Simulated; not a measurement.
# Ba2ZrS4: properties at the relaxed cell, part 2 of 4

Aim: for Ba2ZrS4, relax it again with other functionals.

DFT PBE, scalar-relativistic, plane waves, PAW. Earlier steps stand in the parts before. Steps at another level of theory say so in their titles or inputs.

## Step 3: The cell under PBE+D3(BJ)

Input file input.yaml:

```yaml
crystal:
  lattice:
    - [-2.4966355328, 2.4966355328, 7.9025057008]
    - [2.4966355328, -2.4966355328, 7.9025057008]
    - [2.4966355328, 2.4966355328, -7.9025057008]
  atoms:
    - { symbol: Ba, position: [0.6416596375, 0.6416596375, 0.0] }
    - { symbol: Ba, position: [0.3583403625, 0.3583403625, 0.0] }
    - { symbol: Zr, position: [0.0, 0.0, 0.0] }
    - { symbol: S, position: [0.5, 0.0, 0.5] }
    - { symbol: S, position: [0.0, 0.5, 0.5] }
    - { symbol: S, position: [0.8364917381, 0.8364917381, 0.0] }
    - { symbol: S, position: [0.1635082619, 0.1635082619, 0.0] }
basis:
  ecutwfc: 420
kpoints:
  mp_grid: { grid: [10, 10, 10] }
hamiltonian:
  xc: pbe
  dispersion: d3bj
scf:
  occupations: { method: gaussian, width: 0.02 }
output:
  forces: true
  stress: true
  eigenvalues: true
relax:
  adjacent_minimum: "off"
  f_tol: 0.005
  max_steps: 50
  cell: { stress_tol: 0.05 }
```

On the command line:

```sh
> dft run input.yaml --threads 4 --pin off --max-ram 10240MiB --backend cpu --events-out ev --progress --plain --runs-dir out
```

Standard output:

```text
Warning: RAYON_NUM_THREADS=4 ignored (pool sized by the plan → 4); use --threads N
basis.fft_grid_basis auto: the FFT boxes are laid along the combinations [[1, 0, 1], [0, 1, 1], [0, 0, 1]] of the cell's own vectors, 4.993, 4.993 and 8.655 Å long. The dense box has 36×36×60 points. Along the cell's own vectors, as sized, it would have 60×60×60, 2.78 times as many. Of the 16 symmetry operations that the crystal satisfies within crystal.symmetry.tolerance (time reversal apart; of a slab, those that keep its plane) the dense box along the cell's own vectors carries 16, and the one as laid loses 12 of those. basis.fft_grid_basis: typed keeps the cell's own vectors: state it where this run's energies or levels are differenced outside the engine with another run's, or held beside a run that keeps those vectors.
Engine: dft, x86_64-unknown-linux-gnu
Pseudopotentials: kind: paw
Pseudopotential: Ba, paw, valence charge 10, recommended cutoff 420 eV (normal), Ba.paw
Pseudopotential: Zr, paw, valence charge 12, recommended cutoff 420 eV (normal), Zr.paw
Pseudopotential: S, paw, valence charge 6, recommended cutoff 420 eV (normal), S.paw
Functional definition: PBE
  parameter kappa = 0.804
  parameter beta = 0.06672455060314922
  exchange = pbe_x(kappa = kappa, mu = beta*pi^2/3)
  correlation = pbe_c(beta = beta)
Crystal: 7 atoms, lattice volume = 197.031 Å³
Basis set: ecut = 420 eV, 3879 PW (Γ), FFT grids on a1+a3, a2+a3, a3, exchange–correlation on 72×72×120 points (8 copies of the dense FFT grid, shifted against one another)
Bands: 35, of which v1, the nominal top of the filled ones, is band 28 counted from 1 (27 counted from 0)
Symmetry: 16 space group operations
Space group: I4/mmm (ITA 139), of the structure as read, at distance tolerance 5.8e-5 Å
k-points: 102 of 1000
Non-local potential: Ba, projectors of the file, l = 0: 3, l = 1: 2, l = 2: 2, l = 3: 2
Non-local potential: Zr, projectors of the file, l = 0: 3, l = 1: 2, l = 2: 2, l = 3: 2
Non-local potential: S, projectors of the file, l = 0: 2, l = 1: 2, l = 2: 2
PAW form: soft (Blöchl's): semilocal exchange-correlation on the pseudo side does not see the compensation charge
PAW one-centre angular grid: Ba, 194 points (default); XC on 64 Gauss nodes
PAW one-centre angular grid: Zr, 590 points (default); XC on 64 Gauss nodes
PAW one-centre angular grid: S, 110 points (default); XC on 64 Gauss nodes
Initial density: superposition of atomic densities (neutral atoms: chi_scale 0, normalization atom), corrected by the library's trained network
Initial wavefunctions: pseudopotential atomic-orbital guess
Functional: x = pbe(κ = 0.804, μ = 0.2195149727645171), c = pbe(β = 0.06672455060314922)
SCF iter   1: F=—  HF=-19706.925595 eV  |F-HF|=—  |Δ(HF+E_count)|=         —  Δρ=1.14e-3  dr2=3.92e-3  ethr=1.77e-3  ⟨swp⟩=10.4  Hψ=20360  notcnv=0  defer=1
preconditioner: auto → Resta (q_TF=auto, 2.212 Å⁻¹)  ε∞=4.2  [insulator: Δε(μ)=0.640 eV  Ē_g=9.821 eV  σ=0.020 eV  W_gap=1.00  n_scr=32 (ndim 8)  ℏωp=17.5 eV  f_vac=0.020  D(μ)=0.00/eV (n_scr^D=0)  ε∞_Penn≈4.2]
SCF iter   2: F=—  HF=-19706.926209 eV  |F-HF|=—  |Δ(HF+E_count)|=   6.14e-4  Δρ=6.30e-4  dr2=9.39e-4  ethr=7.00e-6  ⟨swp⟩=2.4  Hψ=7689  notcnv=0  defer=216
SCF iter   3: F=—  HF=-19706.926437 eV  |F-HF|=—  |Δ(HF+E_count)|=   2.28e-4  Δρ=2.46e-4  dr2=1.16e-4  ethr=1.68e-6  ⟨swp⟩=2.4  Hψ=4891  notcnv=0  defer=216
SCF iter   4: F=—  HF=-19706.926518 eV  |F-HF|=—  |Δ(HF+E_count)|=   8.07e-5  Δρ=6.09e-5  dr2=9.82e-6  ethr=2.08e-7  ⟨swp⟩=2.1  Hψ=5549  notcnv=0  defer=216
SCF iter   5: F=—  HF=-19706.926761 eV  |F-HF|=—  |Δ(HF+E_count)|=   2.43e-4  Δρ=1.23e-5  dr2=4.96e-7  ethr=1.75e-8  ⟨swp⟩=2.1  Hψ=6142  notcnv=0  defer=216
SCF iter   6: F=—  HF=-19706.926761 eV  |F-HF|=—  |Δ(HF+E_count)|=   4.86e-7  Δρ=5.89e-6  dr2=2.02e-7  ethr=1.79e-10  ⟨swp⟩=11.1  Hψ=20034  notcnv=0
SCF iter   7: F=-19706.926761 eV  HF=-19706.926761 eV  |F-HF|=7.44e-9  |Δ(HF+E_count)|=   1.20e-8  Δρ=2.18e-6  dr2=1.67e-8  ethr=1.79e-10  ⟨swp⟩=4.1  Hψ=12608  notcnv=0
SCF 1 converged in 7 iterations: F = -19706.926761 eV  dr2 = 1.67e-8
relax step   1: F+E_penalty+E_count = -19706.92676128 eV  Δ(F+E_penalty+E_count) = +0.000e0 eV  max|allowed force component| = 2.402e-2 eV/Å  Δτ_max = 0.0000 Å  P = -1.722 GPa  Ω = 197.031 Å³  (7 SCF iters, dr2 threshold 1.00e-7 eV, accepted)
Crystal: 7 atoms, lattice volume = 189.112 Å³
Basis set: ecut = 420 eV, 3727 PW (Γ), FFT grids on a1+a3, a2+a3, a3, exchange–correlation on 72×72×120 points (8 copies of the dense FFT grid, shifted against one another)
Initial density: handed on by an earlier stage of this run
Initial wavefunctions: those handed on with the density
iter 1 solved again at ethr=1.13e-5 eV; its pass at ethr=3.10e-3 eV (dr2=6.31e-3 eV) is discarded
SCF iter   1: F=—  HF=-19706.956427 eV  |F-HF|=—  |Δ(HF+E_count)|=         —  Δρ=1.52e-3  dr2=6.76e-3  ethr=1.13e-5  ⟨swp⟩=2.5  Hψ=22425  notcnv=0
preconditioner: auto → Resta (q_TF=auto, 2.227 Å⁻¹)  ε∞=4.3  [insulator: Δε(μ)=0.524 eV  Ē_g=9.903 eV  σ=0.020 eV  W_gap=1.00  n_scr=32 (ndim 8)  ℏωp=17.9 eV  f_vac=0.011  D(μ)=0.00/eV (n_scr^D=0)  ε∞_Penn≈4.3]
SCF iter   2: F=—  HF=-19706.955008 eV  |F-HF|=—  |Δ(HF+E_count)|=   1.42e-3  Δρ=8.17e-4  dr2=1.84e-3  ethr=1.13e-5  ⟨swp⟩=2.1  Hψ=5257  notcnv=0
SCF iter   3: F=—  HF=-19706.954826 eV  |F-HF|=—  |Δ(HF+E_count)|=   1.82e-4  Δρ=2.66e-4  dr2=2.50e-4  ethr=3.28e-6  ⟨swp⟩=2.4  Hψ=5719  notcnv=0
SCF iter   4: F=—  HF=-19706.955061 eV  |F-HF|=—  |Δ(HF+E_count)|=   2.35e-4  Δρ=9.51e-5  dr2=2.29e-5  ethr=4.47e-7  ⟨swp⟩=2.5  Hψ=6368  notcnv=0
SCF iter   5: F=—  HF=-19706.955085 eV  |F-HF|=—  |Δ(HF+E_count)|=   2.41e-5  Δρ=2.15e-5  dr2=2.41e-6  ethr=4.08e-8  ⟨swp⟩=2.1  Hψ=5760  notcnv=0
SCF iter   6: F=-19706.955088 eV  HF=-19706.955088 eV  |F-HF|=2.50e-7  |Δ(HF+E_count)|=   2.69e-6  Δρ=7.68e-6  dr2=1.75e-7  ethr=1.25e-9  ⟨swp⟩=7.7  Hψ=16989  notcnv=0
SCF 2 converged in 6 iterations: F = -19706.955088 eV  dr2 = 1.75e-7
relax step   2: F+E_penalty+E_count = -19706.95508780 eV  Δ(F+E_penalty+E_count) = -2.833e-2 eV  max|allowed force component| = 1.674e-2 eV/Å  Δτ_max = 0.0172 Å  P = +0.664 GPa  Ω = 189.112 Å³  energy of the carried Pulay correction = +3.749e-4 eV  (6 SCF iters, dr2 threshold 7.00e-7 eV, accepted)
Crystal: 7 atoms, lattice volume = 191.261 Å³
Basis set: ecut = 420 eV, 3751 PW (Γ), FFT grids on a1+a3, a2+a3, a3, exchange–correlation on 72×72×120 points (8 copies of the dense FFT grid, shifted against one another)
iter 1 solved again at ethr=1.28e-6 eV; its pass at ethr=3.10e-3 eV (dr2=7.16e-4 eV) is discarded
SCF iter   1: F=—  HF=-19706.959157 eV  |F-HF|=—  |Δ(HF+E_count)|=         —  Δρ=4.45e-4  dr2=6.45e-4  ethr=1.28e-6  ⟨swp⟩=2.1  Hψ=19559  notcnv=0
preconditioner: auto → Resta (q_TF=auto, 2.223 Å⁻¹)  ε∞=4.2  [insulator: Δε(μ)=0.582 eV  Ē_g=9.891 eV  σ=0.020 eV  W_gap=1.00  n_scr=32 (ndim 8)  ℏωp=17.8 eV  f_vac=0.017  D(μ)=0.00/eV (n_scr^D=0)  ε∞_Penn≈4.2]
SCF iter   2: F=—  HF=-19706.959233 eV  |F-HF|=—  |Δ(HF+E_count)|=   7.62e-5  Δρ=2.42e-4  dr2=1.77e-4  ethr=1.15e-6  ⟨swp⟩=2.2  Hψ=4965  notcnv=0
SCF iter   3: F=—  HF=-19706.959212 eV  |F-HF|=—  |Δ(HF+E_count)|=   2.16e-5  Δρ=6.93e-5  dr2=1.79e-5  ethr=3.17e-7  ⟨swp⟩=2.2  Hψ=5585  notcnv=0
SCF iter   4: F=—  HF=-19706.959214 eV  |F-HF|=—  |Δ(HF+E_count)|=   2.38e-6  Δρ=2.80e-5  dr2=2.39e-6  ethr=3.20e-8  ⟨swp⟩=2.5  Hψ=6065  notcnv=0
SCF iter   5: F=-19706.959216 eV  HF=-19706.959216 eV  |F-HF|=2.10e-7  |Δ(HF+E_count)|=   1.77e-6  Δρ=7.61e-6  dr2=2.90e-7  ethr=1.25e-9  ⟨swp⟩=7.3  Hψ=16455  notcnv=0
SCF 3 converged in 5 iterations: F = -19706.959216 eV  dr2 = 2.90e-7
relax step   3: F+E_penalty+E_count = -19706.95921598 eV  Δ(F+E_penalty+E_count) = -4.128e-3 eV  max|allowed force component| = 6.549e-3 eV/Å  Δτ_max = 0.0052 Å  P = -0.035 GPa  Ω = 191.261 Å³  energy of the carried Pulay correction = +2.717e-4 eV  (5 SCF iters, dr2 threshold 7.00e-7 eV, accepted)
Crystal: 7 atoms, lattice volume = 191.160 Å³
iter 1 solved again at ethr=5.08e-8 eV; its pass at ethr=3.10e-3 eV (dr2=2.84e-5 eV) is discarded
SCF iter   1: F=—  HF=-19706.959041 eV  |F-HF|=—  |Δ(HF+E_count)|=         —  Δρ=7.03e-5  dr2=3.32e-5  ethr=5.08e-8  ⟨swp⟩=2.8  Hψ=18309  notcnv=0
preconditioner: auto → Resta (q_TF=auto, 2.223 Å⁻¹)  ε∞=4.2  [insulator: Δε(μ)=0.577 eV  Ē_g=9.890 eV  σ=0.020 eV  W_gap=1.00  n_scr=32 (ndim 8)  ℏωp=17.8 eV  f_vac=0.016  D(μ)=0.00/eV (n_scr^D=0)  ε∞_Penn≈4.2]
SCF iter   2: F=—  HF=-19706.959114 eV  |F-HF|=—  |Δ(HF+E_count)|=   7.36e-5  Δρ=2.92e-5  dr2=4.11e-6  ethr=5.08e-8  ⟨swp⟩=2.3  Hψ=4764  notcnv=0
SCF iter   3: F=—  HF=-19706.959243 eV  |F-HF|=—  |Δ(HF+E_count)|=   1.28e-4  Δρ=8.62e-6  dr2=3.30e-7  ethr=7.35e-9  ⟨swp⟩=2.0  Hψ=5731  notcnv=0
SCF iter   4: F=—  HF=-19706.959242 eV  |F-HF|=—  |Δ(HF+E_count)|=   6.14e-8  Δρ=2.71e-6  dr2=2.20e-8  ethr=5.90e-10  ⟨swp⟩=2.0  Hψ=6076  notcnv=0
SCF iter   5: F=-19706.959242 eV  HF=-19706.959242 eV  |F-HF|=2.76e-10  |Δ(HF+E_count)|=  5.53e-10  Δρ=9.99e-7  dr2=2.52e-9  ethr=4.79e-12  ⟨swp⟩=6.0  Hψ=16373  notcnv=0
SCF 4 converged in 5 iterations: F = -19706.959242 eV  dr2 = 2.52e-9
relax step   4: F+E_penalty+E_count = -19706.95924244 eV  Δ(F+E_penalty+E_count) = -2.646e-5 eV  max|allowed force component| = 3.666e-3 eV/Å  Δτ_max = 0.0015 Å  P = +0.000 GPa  Ω = 191.160 Å³  energy of the carried Pulay correction = +2.765e-4 eV  (5 SCF iters, dr2 threshold 2.68e-9 eV, accepted)
Initial wavefunctions: pseudopotential atomic-orbital guess (no wavefunctions were taken with the density)
iter 1 solved again at ethr=7.01e-7 eV; its pass at ethr=3.10e-3 eV (dr2=3.93e-4 eV) is discarded
SCF iter   1: F=—  HF=-19706.958764 eV  |F-HF|=—  |Δ(HF+E_count)|=         —  Δρ=1.64e-5  dr2=6.09e-8  ethr=7.01e-7  ⟨swp⟩=3.0  Hψ=30633  notcnv=0
eigensolver tolerance schedule: the retry pair's looser diagonalisation over-reported the residual by 6446.96 of it (diagonalisation noise at an unbounded share of the residual, at the tolerance the schedule requests for it); recorded, not acted on — ethr = c·dr2/N_el stays at c = 1.0e-1
preconditioner: auto → Resta (q_TF=auto, 2.223 Å⁻¹)  ε∞=4.2  [insulator: Δε(μ)=0.576 eV  Ē_g=9.890 eV  σ=0.020 eV  W_gap=1.00  n_scr=32 (ndim 8)  ℏωp=17.8 eV  f_vac=0.016  D(μ)=0.00/eV (n_scr^D=0)  ε∞_Penn≈4.2]
SCF iter   2: F=—  HF=-19706.958974 eV  |F-HF|=—  |Δ(HF+E_count)|=   2.10e-4  Δρ=8.60e-6  dr2=1.61e-8  ethr=1.09e-10  ⟨swp⟩=3.0  Hψ=7621  notcnv=0
SCF iter   3: F=—  HF=-19706.958974 eV  |F-HF|=—  |Δ(HF+E_count)|=   6.10e-8  Δρ=1.17e-6  dr2=2.62e-9  ethr=2.87e-11  ⟨swp⟩=2.0  Hψ=6425  notcnv=0
SCF iter   4: F=—  HF=-19706.958974 eV  |F-HF|=—  |Δ(HF+E_count)|=  1.78e-10  Δρ=2.98e-7  dr2=1.24e-10  ethr=4.68e-12  ⟨swp⟩=2.0  Hψ=4642  notcnv=0
SCF iter   5: F=-19706.958974 eV  HF=-19706.958974 eV  |F-HF|=7.28e-12  |Δ(HF+E_count)|=  2.55e-11  Δρ=1.08e-7  dr2=2.21e-11  ethr=1.00e-12  ⟨swp⟩=5.2  Hψ=13897  notcnv=0
SCF 5 converged in 5 iterations: F = -19706.958974 eV  dr2 = 2.21e-11
relax step   5: F+E_penalty+E_count = -19706.95897400 eV  Δ(F+E_penalty+E_count) = +2.684e-4 eV  max|allowed force component| = 3.733e-3 eV/Å  Δτ_max = 0.0000 Å  P = -0.000 GPa  Ω = 191.160 Å³  stress off target by 1.43e-2 GPa  SCF on the basis re-selected at this cell (its energy is not comparable with the rows above)  (5 SCF iters)
basis re-selected at this cell: Δ(F+E_penalty+E_count) = +2.684e-4 eV, ΔP = -0.000 GPa vs the last step (what re-selecting the basis moved, of the pressure what is left beyond the Pulay correction that the steps carried, after the strain that the cell walked since its last selection, with what the two solves' SCF thresholds leave and, on support functions, any second-order correction that the steps lacked; it is no measure of the basis error at this ecutwfc). This SCF's stress stands 1.43e-2 GPa from its target on what of the cell is left free (relax.cell.stress_tol is 5.00e-2 GPa) and its largest allowed force component is 3.73e-3 eV/Å (relax.f_tol is 5.00e-3 eV/Å): within both
SCF converged after 5 iterations
Free energy (F): -19706.958974 eV
Harris-Foulkes:  -19706.958974 eV  (|F-HF|=7.28e-12)
Internal energy: -19706.958974 eV  (E = F + TS)
E sigma→0 (E₀):  -19706.958974 eV
Fermi energy:    7.275165 eV
--- Per-component energies (eV) ---
  E_band       = -248.709102
  E_kinetic    = 1103.009713
  E_local      = -2279.763334  (includes V_loc(G=0)·N_el)
  E_nonlocal   = 304.321128
  E_hartree    = 806.596175
  E_xc         = -891.748127
  E_vxc        = -818.987935  (∫ρ·V_xc dr)
  E_paw        = -15805.990744  (= ΣΔE_a)
  E_vpaw       = -170.481109  (= ΣTr[D̂ρ^β])
  E_aug_tail   = 0.000025  (compensation charges beyond the density's cutoff)
  E_ewald      = -2941.148586
  E_disp       = -2.235223  (pairwise vdW)
  E_smearing   = -0.000000  (= −TS)
  E_closure    = 0.000000  (closes the sum)
  Σ components = -19706.958974   (vs F -19706.958974, Δ=0.00e0)
--- Forces (eV/Å), atoms counted from 1 ---
  atom   1  Ba    -0.00000000     0.00000000    -0.00220395
  atom   2  Ba     0.00000000     0.00000000     0.00220395
  atom   3  Zr     0.00000000     0.00000000    -0.00000000
  atom   4  S      0.00000000     0.00000000     0.00000000
  atom   5  S      0.00000000    -0.00000000    -0.00000000
  atom   6  S     -0.00000000    -0.00000000    -0.00373301
  atom   7  S     -0.00000000     0.00000000     0.00373301
  max |Σ_I F_I| component: 1.92e-18 eV/Å
--- Stress (GPa, compression-positive) ---
       -0.007303      -0.000000       0.000000
       -0.000000      -0.007303       0.000000
        0.000000      -0.000000       0.014329
  P = ⅓ Tr σ = -0.0001 GPa (-0.001 kbar)
--- Band table (eV; the first three rows and the last of 102) ---
  k-point 0: bands = ["-41.7047", "-19.8445", "-19.8445", "-19.6782", "-19.5863", "-19.5570", "-5.9445", "-4.9000", "-4.7743", "-4.7743", "-4.7629", "-4.7569", "-4.7569", "-4.6285", "-3.3832", "-3.2899", "4.1587", "4.1587", "4.3650", "4.5348", "5.2653", "5.6661", "5.6661", "6.0380", "6.0380", "6.8296", "6.8296", "6.8654", "7.5632", "8.5815", "8.5815", "9.8882", "10.0599", "10.5320", "10.8342"]
  k-point 1: bands = ["-41.7047", "-19.8480", "-19.8470", "-19.6766", "-19.5838", "-19.5583", "-5.8815", "-5.0144", "-4.9615", "-4.9027", "-4.7872", "-4.7484", "-4.4803", "-4.4606", "-3.3315", "-3.2954", "3.9058", "4.1575", "4.2368", "4.6189", "4.9641", "5.5145", "5.6800", "5.9325", "5.9577", "6.4663", "6.6745", "6.8627", "8.0823", "8.6044", "8.7537", "10.2988", "10.3424", "10.8023", "11.0956"]
  k-point 2: bands = ["-41.7045", "-19.8562", "-19.8536", "-19.6730", "-19.5784", "-19.5608", "-5.7139", "-5.1813", "-5.0610", "-5.0409", "-4.8209", "-4.7330", "-4.2432", "-4.2412", "-3.3283", "-3.2484", "3.4446", "4.0256", "4.0305", "4.5516", "4.6140", "4.7451", "5.7242", "5.8527", "5.9398", "6.1950", "6.4715", "6.8288", "8.8802", "8.9083", "9.2043", "10.8324", "11.2550", "11.3119", "11.6198"]
  k-point 101: bands = ["-41.7047", "-19.8445", "-19.8445", "-19.6805", "-19.5753", "-19.5657", "-5.9852", "-5.0812", "-4.8073", "-4.8073", "-4.7230", "-4.7230", "-4.6286", "-4.2491", "-3.6203", "-3.4025", "4.1860", "4.1860", "4.6351", "4.8498", "5.2916", "5.7830", "5.7830", "5.7849", "5.7849", "6.0867", "6.7062", "6.7062", "7.5700", "9.2093", "9.2093", "9.5702", "10.4273", "10.6293", "11.0965"]
--- Relaxed structure (4 steps of the walk, 4 accepted, 1 SCFs on fresh bases) ---
  F+E_penalty+E_count = -19706.95897400 eV   max|allowed force component| = 3.733e-3 eV/Å   (the final SCF, on the basis selected at the relaxed cell)
  cell:  # Å, volume = 191.1602 Å³
    - [-2.470766434808689, 2.470766434808689, 7.82841896156958]
    - [2.470766434808689, -2.470766434808689, 7.82841896156958]
    - [2.470766434808689, 2.470766434808689, -7.82841896156958]
  atoms:
    - { symbol: Ba, position: [0.6417513926330735, 0.6417513926330735, -7.44681562903464e-36] }
    - { symbol: Ba, position: [0.3582486073669267, 0.3582486073669267, -1.1740585233812691e-35] }
    - { symbol: Zr, position: [-6.222875969386694e-20, -6.222875969386693e-20, 2.0716580676945751e-35] }
    - { symbol: S, position: [0.49999999999999994, -6.222875969386687e-20, 0.49999999999999994] }
    - { symbol: S, position: [-6.222875969386689e-20, 0.49999999999999994, 0.49999999999999994] }
    - { symbol: S, position: [0.8357527317494158, 0.8357527317494158, -1.7073776046295655e-35] }
    - { symbol: S, position: [0.16424726825058433, 0.16424726825058433, -2.3282203617358064e-35] }
```

Run time: 72 s. Hardware: 4 threads of Intel Xeon at 2.70GHz, shared host; peak memory 0.96 GiB.

Relaxation path:

| step | E - E(step 1) (eV/cell) | largest force component (eV/Å) | pressure (GPa) | volume (Å³) |
| --- | --- | --- | --- | --- |
| 1 | 0.0000 | 0.0240 | -1.72 | 197.03 |
| 2 | -0.0283 | 0.0167 | 0.66 | 189.11 |
| 3 | -0.0325 | 0.0065 | -0.03 | 191.26 |
| 4 | -0.0325 | 0.0037 | 0.00 | 191.16 |
| 5 | -0.0322 | 0.0037 | 0.00 | 191.16 |

Step 1 is the start. Step 5 repeats the geometry before it on a plane-wave basis chosen anew for that cell, so its energy need not be comparable with the rows above.

Lengths and angles in the start's conventional setting:

|  | before | after | change |
| --- | --- | --- | --- |
| a (Å) | 4.993 | 4.942 | -1.0 % |
| b (Å) | 4.993 | 4.942 | -1.0 % |
| c (Å) | 15.805 | 15.657 | -0.9 % |
| volume (Å³/atom) | 28.15 | 27.31 | -3.0 % |
| shortest distance (Å) | 2.497 | 2.471 | -1.0 % |
| space group (0.01 Å) | I4/mmm | I4/mmm | same |

The run keeps the 16 symmetry operations of the start, so it could not have lowered the symmetry.

[end of part 2 of 4]
